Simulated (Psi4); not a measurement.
# GeF4 (tetrafluorogermane) at CCSD(T)/def2-SVP

What is the energy change on altering one bond length of GeF4 (tetrafluorogermane) at CCSD(T)/def2-SVP? 

Program for the calculation: Psi4 1.11.

## 1. The molecule

The species is GeF4 (5 atoms), meant as a singlet with charge 0. As SMILES, `[F][Ge]([F])([F])[F]`. Geometry: relaxed at PBE0-D4/def2-TZVP.

Bond lengths: F1–Ge2 1.691 Å, Ge2–F3 1.691 Å, Ge2–F4 1.692 Å, Ge2–F5 1.691 Å. Angles: F1–Ge2–F3 109.5°, F1–Ge2–F4 109.5°, F1–Ge2–F5 109.5°, F3–Ge2–F4 109.5°, F3–Ge2–F5 109.5°, F4–Ge2–F5 109.5°.

## 2. The energy at CCSD(T)/def2-SVP

Input file job.py:

```python
import psi4

psi4.set_memory(2200000000)
psi4.set_num_threads(1)
psi4.set_output_file('f4ge.out', False)

mol = psi4.geometry("""
F
Ge 1 1.691498
F 2 1.691499 1 109.4687
F 2 1.691504 1 109.47443 3 120.00005
F 2 1.691499 1 109.47042 3 -120.00164
symmetry c1
""")

options = {'basis': 'def2-SVP', 'reference': 'rhf', 'puream': True, 'e_convergence': 1e-09, 'd_convergence': 1e-08, 'scf_type': 'pk', 'num_frozen_docc': 13}
psi4.set_options(options)

energy_value = psi4.energy('ccsd(t)')
print(f'ccsd(t) energy: {energy_value:.10f} Eh')
for k, v in sorted(psi4.core.scalar_variables().items()):
    print(f'{k:45s} {v:18.10f}')
```

The run is started by

```console
$ python job.py
```

f4ge.out:

```text
Psi4 1.11 release

   => Loading Basis Set <=

    Name: DEF2-SVP
    Role: ORBITAL
    Keyword: BASIS

         ---------------------------------------------------------
                                   SCF
                              RHF Reference
                        1 Threads,   2098 MiB Core
         ---------------------------------------------------------

  ==> Geometry <==

    Molecular point group: c1
    Full point group: C1

    Geometry (in Angstrom), charge = 0, multiplicity = 1:

       Center              X                  Y                   Z               Mass
    ------------   -----------------  -----------------  -----------------  -----------------
         F            0.000001009465    -0.000000815796    -1.691497943067    18.998403162730
         GE           0.000001009465    -0.000000815796     0.000000056933    73.921177761000
         F            0.000001009465    -1.594786170195     0.563762897495    18.998403162730
         F            1.381080192728     0.797367229392     0.563924051889    18.998403162730
         F           -1.381086139403     0.797422930794     0.563810772160    18.998403162730

  Running in c1 symmetry.

  Rotational constants: A =      0.11630  B =      0.11630  C =      0.11629 [cm^-1]
  Rotational constants: A =   3486.59183  B =   3486.50505  C =   3486.34759 [MHz]
  Nuclear repulsion =  453.504088634689083

  Charge       = 0
  Multiplicity = 1
  Electrons    = 68
  Nalpha       = 34
  Nbeta        = 34

  ==> Algorithm <==

  SCF Algorithm Type is PK.
  DIIS enabled.
  MOM disabled.
  Fractional occupation disabled.
  Guess Type is SAD.
  Energy threshold   = 1.00e-09
  Density threshold  = 1.00e-08
  Integral threshold = 1.00e-12

  ==> Primary Basis <==

  Basis Set: DEF2-SVP
    Blend: DEF2-SVP
    Number of shells: 36
    Number of basis functions: 88
    Number of Cartesian functions: 95
    Spherical Harmonics?: true
    Max angular momentum: 2

  ==> Integral Setup <==

  Using in-core PK algorithm.
   Calculation information:
      Number of atoms:                   5
      Number of AO shells:              36
      Number of primitives:             78
      Number of atomic orbitals:        95
      Number of basis functions:        88

      Integral cutoff                 1.00e-12
      Number of threads:                 1

  Performing in-core PK
  Using 15338972 doubles for integral storage.
  We computed 184600 shell quartets total.
  Whereas there are 222111 unique shell quartets.

  ==> DiskJK: Disk-Based J/K Matrices <==

    J tasked:                  Yes
    K tasked:                  Yes
    wK tasked:                  No
    Memory [MiB]:             1573
    Schwarz Cutoff:          1E-12

  Minimum eigenvalue in the overlap matrix is 3.9007310129E-02.
  Reciprocal condition number of the overlap matrix is 1.2216611188E-02.
    Using symmetric orthogonalization.

  ==> Pre-Iterations <==

  SCF Guess: Superposition of Atomic Densities via on-the-fly atomic UHF (no occupation information).

   -------------------------
    Irrep   Nso     Nmo
   -------------------------
     A         88      88
   -------------------------
    Total      88      88
   -------------------------

  ==> Iterations <==

                        Total Energy        Delta E     RMS |[F,P]|

   @RHF iter SAD: -2468.03115007165843   -2.46803e+03   0.00000e+00
   @RHF iter   1: -2471.93540405645354   -3.90425e+00   2.24665e-02 DIIS/ADIIS
   @RHF iter   2: -2472.42138485701935   -4.85981e-01   1.48382e-02 DIIS/ADIIS
   @RHF iter   3: -2472.67370086235633   -2.52316e-01   1.14752e-03 DIIS/ADIIS
   @RHF iter   4: -2472.67611281942936   -2.41196e-03   2.95046e-04 DIIS/ADIIS
   @RHF iter   5: -2472.67635112458720   -2.38305e-04   4.07641e-05 DIIS
   @RHF iter   6: -2472.67636393200883   -1.28074e-05   1.01721e-05 DIIS
   @RHF iter   7: -2472.67636491548956   -9.83481e-07   1.89686e-06 DIIS
   @RHF iter   8: -2472.67636493610325   -2.06137e-08   1.35873e-07 DIIS
   @RHF iter   9: -2472.67636493621239   -1.09139e-10   2.23904e-08 DIIS
   @RHF iter  10: -2472.67636493621558   -3.18323e-12   2.35080e-09 DIIS
  Energy and wave function converged.

  ==> Post-Iterations <==

    Orbital Energies [Eh]
    ---------------------

    Doubly Occupied:

       1A   -405.366606     2A    -52.284954     3A    -46.387503
       4A    -46.387503     5A    -46.387503     6A    -26.333587
       7A    -26.333558     8A    -26.333558     9A    -26.333557
      10A     -7.354351    11A     -5.334958    12A     -5.334957
      13A     -5.334957    14A     -1.827154    15A     -1.827153
      16A     -1.827153    17A     -1.807954    18A     -1.807953
      19A     -1.622659    20A     -1.576901    21A     -1.576900
      22A     -1.576897    23A     -0.849536    24A     -0.755085
      25A     -0.755083    26A     -0.755079    27A     -0.708388
      28A     -0.708384    29A     -0.684947    30A     -0.684946
      31A     -0.684945    32A     -0.680296    33A     -0.680296
      34A     -0.680295

    Virtual:

      35A      0.089908    36A      0.202424    37A      0.202437
      38A      0.202445    39A      0.314366    40A      0.477132
      41A      0.477140    42A      0.477143    43A      0.645004
      44A      0.645021    45A      0.842081    46A      0.842084
      47A      0.842089    48A      1.460804    49A      1.460807
      50A      1.460811    51A      1.471593    52A      1.471597
      53A      1.471604    54A      1.509968    55A      1.568548
      56A      1.568553    57A      1.620398    58A      1.620404
      59A      1.620414    60A      1.982021    61A      1.982042
      62A      1.982054    63A      2.128105    64A      2.520880
      65A      2.520886    66A      2.520890    67A      2.706771
      68A      2.706790    69A      3.361227    70A      3.361227
      71A      3.361228    72A      3.403199    73A      3.403199
      74A      3.403199    75A      3.406375    76A      3.406375
      77A      3.434630    78A      3.434630    79A      3.434630
      80A      3.523501    81A      3.523505    82A      3.523510
      83A      3.599411    84A      3.703564    85A      3.703610
      86A      3.994624    87A      3.994633    88A      3.994634

    Final Occupation by Irrep:
              A
    DOCC [    34 ]
    NA   [    34 ]
    NB   [    34 ]

  @RHF Final Energy: -2472.67636493621558

   => Energetics <=

    Nuclear Repulsion Energy =            453.5040886346890829
    One-Electron Energy =               -4353.1897955944350542
    Two-Electron Energy =                1427.0093420235302801
    Total Energy =                      -2472.6763649362155775

Computation Completed

Properties will be evaluated at   0.000000,   0.000000,   0.000000 [a0]

Properties computed using the SCF density matrix

 Multipole Moments:

 ------------------------------------------------------------------------------------
     Multipole            Electronic (a.u.)      Nuclear  (a.u.)        Total (a.u.)
 ------------------------------------------------------------------------------------

 L = 1.  Multiply by 2.5417464519 to convert [e a0] to [Debye]
 Dipole X            :          0.0000127           -0.0000058            0.0000069
 Dipole Y            :         -0.0000128            0.0000047           -0.0000081
 Dipole Z            :         -0.0000004           -0.0000003           -0.0000007
 Magnitude           :                                                    0.0000107

 ------------------------------------------------------------------------------------

	total time  =          1 seconds =       0.02 minutes
 MINTS: Wrapper to libmints.

   Calculation information:
      Number of threads:                 1
      Number of atoms:                   5
      Number of AO shells:              36
      Number of SO shells:              36
      Number of primitives:             78
      Number of atomic orbitals:        95
      Number of basis functions:        88

      Number of irreps:                  1
      Integral cutoff                 1.00e-12
      Number of functions per irrep: [  88 ]

 OEINTS: Overlap, kinetic, potential, dipole, and quadrupole integrals
         stored in file 35.

      Computing two-electron integrals...done
      Computed 5710000 non-zero two-electron integrals.
        Stored in file 33.

	Wfn Parameters:
	--------------------
	Wavefunction         = CCSD_T
	Number of irreps     = 1
	Number of MOs        = 88
	Number of active MOs = 75
	AO-Basis             = NONE
	Semicanonical        = false
	Reference            = RHF
	Print Level          = 1

	IRREP	# MOs	# FZDC	# DOCC	# SOCC	# VIRT	# FZVR
	-----	-----	------	------	------	------	------
	 A	   88	    13	    21	    0	    54	    0
	Transforming integrals...
	IWL integrals will be deleted.
	(OO|OO)...
	Presorting SO-basis two-electron integrals.
	Sorting File: SO Ints (nn|nn) nbuckets = 1
	Constructing frozen core operators
	Starting first half-transformation.
	Sorting half-transformed integrals.
	First half integral transformation complete.
	Starting second half-transformation.
	Two-electron integral transformation complete.
	(OO|OV)...
	Starting second half-transformation.
	Two-electron integral transformation complete.
	(OO|VV)...
	Starting second half-transformation.
	Two-electron integral transformation complete.
	(OV|OO)...
	Starting first half-transformation.
	Sorting half-transformed integrals.
	First half integral transformation complete.
	Starting second half-transformation.
	Two-electron integral transformation complete.
	(OV|OV)...
	Starting second half-transformation.
	Two-electron integral transformation complete.
	(OV|VV)...
	Starting second half-transformation.
	Two-electron integral transformation complete.
	(VV|OO)...
	Starting first half-transformation.
	Sorting half-transformed integrals.
	First half integral transformation complete.
	Starting second half-transformation.
	Two-electron integral transformation complete.
	(VV|OV)...
	Starting second half-transformation.
	Two-electron integral transformation complete.
	(VV|VV)...
	Starting second half-transformation.
	Two-electron integral transformation complete.
	Frozen core energy     =  -2556.51635139202745

	Size of irrep 0 of <ab|cd> integrals:      8.503 (MW) /     68.024 (MB)
	Total:                                     8.503 (MW) /     68.024 (MB)

	Size of irrep 0 of <ia|bc> integrals:      3.307 (MW) /     26.454 (MB)
	Total:                                     3.307 (MW) /     26.454 (MB)

	Size of irrep 0 of tijab amplitudes:       1.286 (MW) /     10.288 (MB)
	Total:                                     1.286 (MW) /     10.288 (MB)

	Nuclear Rep. energy          =    453.50408863468908
	SCF energy                   =  -2472.67636493621558
	One-electron energy          =   -691.17219697967664
	Two-electron energy          =    321.50809480079863
	Reference energy             =  -2472.67636493621649

	total time  =          4 seconds =       0.07 minutes
            **************************
            *                        *
            *        CCENERGY        *
            *                        *
            **************************

    Nuclear Rep. energy (wfn)     =  453.504088634689083
    SCF energy          (wfn)     = -2472.676364936215577
    Reference energy    (file100) = -2472.676364936216487

    Input parameters:
    -----------------
    Wave function   =     CCSD_T
    Reference wfn   =     RHF
    Brueckner       =     No
    Memory (Mbytes) =     2200.0
    Maxiter         =     50
    R_Convergence   =     1.0e-07
    E_Convergence   =     1.0e-09
    Restart         =     Yes
    DIIS            =     Yes
    AO Basis        =     NONE
    ABCD            =     NEW
    Cache Level     =     2
    Cache Type      =     LOW
    Print Level     =     1
    Num. of threads =     1
    # Amps to Print =     10
    Print MP2 Amps? =     No
    Analyze T2 Amps =     No
    Print Pair Ener =     No
    Local CC        =     No
    SCS-MP2         =     False
    SCSN-MP2        =     False
    SCS-CCSD        =     False

MP2 correlation energy -0.9666026831748902
                Solving CC Amplitude Equations
                ------------------------------
  Iter             Energy              RMS        T1Diag      D1Diag    New D1Diag    D2Diag
  ----     ---------------------    ---------   ----------  ----------  ----------   --------
     0        -0.966602683174890    0.000e+00    0.000000    0.000000    0.000000    0.129594
     1        -0.935748787697315    8.282e-02    0.010738    0.031209    0.031209    0.124843
     2        -0.955505999170250    2.828e-02    0.010051    0.028919    0.028919    0.134119
     3        -0.960724314982226    1.099e-02    0.011711    0.034338    0.034338    0.137735
     4        -0.960347387713082    1.966e-03    0.011937    0.035092    0.035092    0.138289
     5        -0.960278213398619    6.879e-04    0.011994    0.035357    0.035357    0.138333
     6        -0.960292299173249    1.966e-04    0.012016    0.035458    0.035458    0.138349
     7        -0.960286657495143    6.219e-05    0.012020    0.035475    0.035475    0.138341
     8        -0.960284207642470    1.653e-05    0.012021    0.035479    0.035479    0.138338
     9        -0.960284394542705    4.240e-06    0.012021    0.035480    0.035480    0.138337
    10        -0.960284238743590    1.652e-06    0.012021    0.035480    0.035480    0.138337
    11        -0.960284235228264    4.275e-07    0.012021    0.035480    0.035480    0.138337
    12        -0.960284221386007    1.357e-07    0.012021    0.035480    0.035480    0.138337
    13        -0.960284220450000    4.693e-08    0.012021    0.035480    0.035480    0.138337
    14        -0.960284219108896    1.093e-08    0.012021    0.035480    0.035480    0.138337

    Iterations converged.

    Largest TIA Amplitudes:
              9   0         0.0273328390
             12   1         0.0266016659
             10   3         0.0265852360
             11   2         0.0265802798
             15   3        -0.0196798921
             17   1        -0.0195957052
             16   2        -0.0194854042
              9   4         0.0194155008
             12   5         0.0122488366
             11   6         0.0122478783

    Largest TIjAb Amplitudes:
      3   3  32  32        -0.0154109522
      4   4  33  33        -0.0154107266
     15  15   0   0        -0.0146631920
     17  17   0   0        -0.0146631543
     16  16   0   0        -0.0146631524
      9   9   4   4        -0.0144704633
      0   0  29  29        -0.0125923915
      1   1  30  30        -0.0125422411
      9   9   0   0        -0.0125180515
      2   2  31  31        -0.0124846378

    SCF energy       (wfn)                    = -2472.676364936215577
    Reference energy (file100)                = -2472.676364936216487

    Opposite-spin MP2 correlation energy      =   -0.684841829910876
    Same-spin MP2 correlation energy          =   -0.281760853264014
    Singles MP2 correlation energy            =   -0.000000000000000
    MP2 correlation energy                    =   -0.966602683174890
      * MP2 total energy                      = -2473.642967619391584

    Opposite-spin CCSD correlation energy     =   -0.712844094846629
    Same-spin CCSD correlation energy         =   -0.247440124262268
    Singles CCSD correlation energy           =    0.000000000000000
    CCSD correlation energy                   =   -0.960284219108896
      * CCSD total energy                     = -2473.636649155325358

            **************************
            *                        *
            *        CCTRIPLES       *
            *                        *
            **************************

    Wave function   =    CCSD_T
    Reference wfn   =      RHF

    Nuclear Rep. energy (wfn)                =  453.504088634689083
    SCF energy          (wfn)                = -2472.676364936215577
    Reference energy    (file100)            = -2472.676364936216487
    CCSD energy         (file100)            =   -0.960284219108896
    Total CCSD energy   (file100)            = -2473.636649155325358

    Number of ijk index combinations:             1771
    Approx. words needed per explicit thread:          629856
    Number of threads for explicit ijk threading:    1

    MKL num_threads set to 1 for explicit threading.

    (T) energy                                =   -0.017079152995764
      * CCSD(T) total energy                  = -2473.653728308321206
```

On the terminal:

```text
ccsd(t) energy: -2473.6537283083 Eh
(T) CORRECTION ENERGY                              -0.0170791530
CC D1 DIAGNOSTIC                                    0.0354797135
CC D2 DIAGNOSTIC                                    0.1383368422
CC NEW D1 DIAGNOSTIC                                0.0354797135
CC T1 DIAGNOSTIC                                    0.0120208427
CCSD CORRELATION ENERGY                            -0.9602842191
CCSD DOUBLES ENERGY                                -0.9602842191
CCSD ITERATIONS                                    14.0000000000
CCSD OPPOSITE-SPIN CORRELATION ENERGY              -0.7128440948
CCSD SAME-SPIN CORRELATION ENERGY                  -0.2474401243
CCSD SINGLES ENERGY                                 0.0000000000
CCSD TOTAL ENERGY                               -2473.6366491553
CCSD(T) CORRELATION ENERGY                         -0.9773633721
CCSD(T) TOTAL ENERGY                            -2473.6537283083
CURRENT CORRELATION ENERGY                         -0.9773633721
CURRENT ENERGY                                  -2473.6537283083
CURRENT REFERENCE ENERGY                        -2472.6763649362
DD SOLVATION ENERGY                                 0.0000000000
HF KINETIC ENERGY                                2472.0000690666
HF POTENTIAL ENERGY                             -4944.6764340028
HF TOTAL ENERGY                                 -2472.6763649362
HF VIRIAL RATIO                                     2.0002735825
MP2 CORRELATION ENERGY                             -0.9666026832
MP2 DOUBLES ENERGY                                 -0.9666026832
MP2 OPPOSITE-SPIN CORRELATION ENERGY               -0.6848418299
MP2 SAME-SPIN CORRELATION ENERGY                   -0.2817608533
MP2 SINGLES ENERGY                                 -0.0000000000
MP2 TOTAL ENERGY                                -2473.6429676194
NUCLEAR REPULSION ENERGY                          453.5040886347
ONE-ELECTRON ENERGY                             -4353.1897955944
PCM POLARIZATION ENERGY                             0.0000000000
PE ENERGY                                           0.0000000000
SCF ITERATION ENERGY                            -2472.6763649362
SCF ITERATIONS                                     10.0000000000
SCF TOTAL ENERGY                                -2472.6763649362
TWO-ELECTRON ENERGY                              1427.0093420235
```

Run time: 56 s. Hardware: 1 thread of Intel Xeon Platinum 8375C at 2.90GHz (Ice Lake), shared host; peak memory 0.52 GiB.

(Part 1 of 2 ends here.)
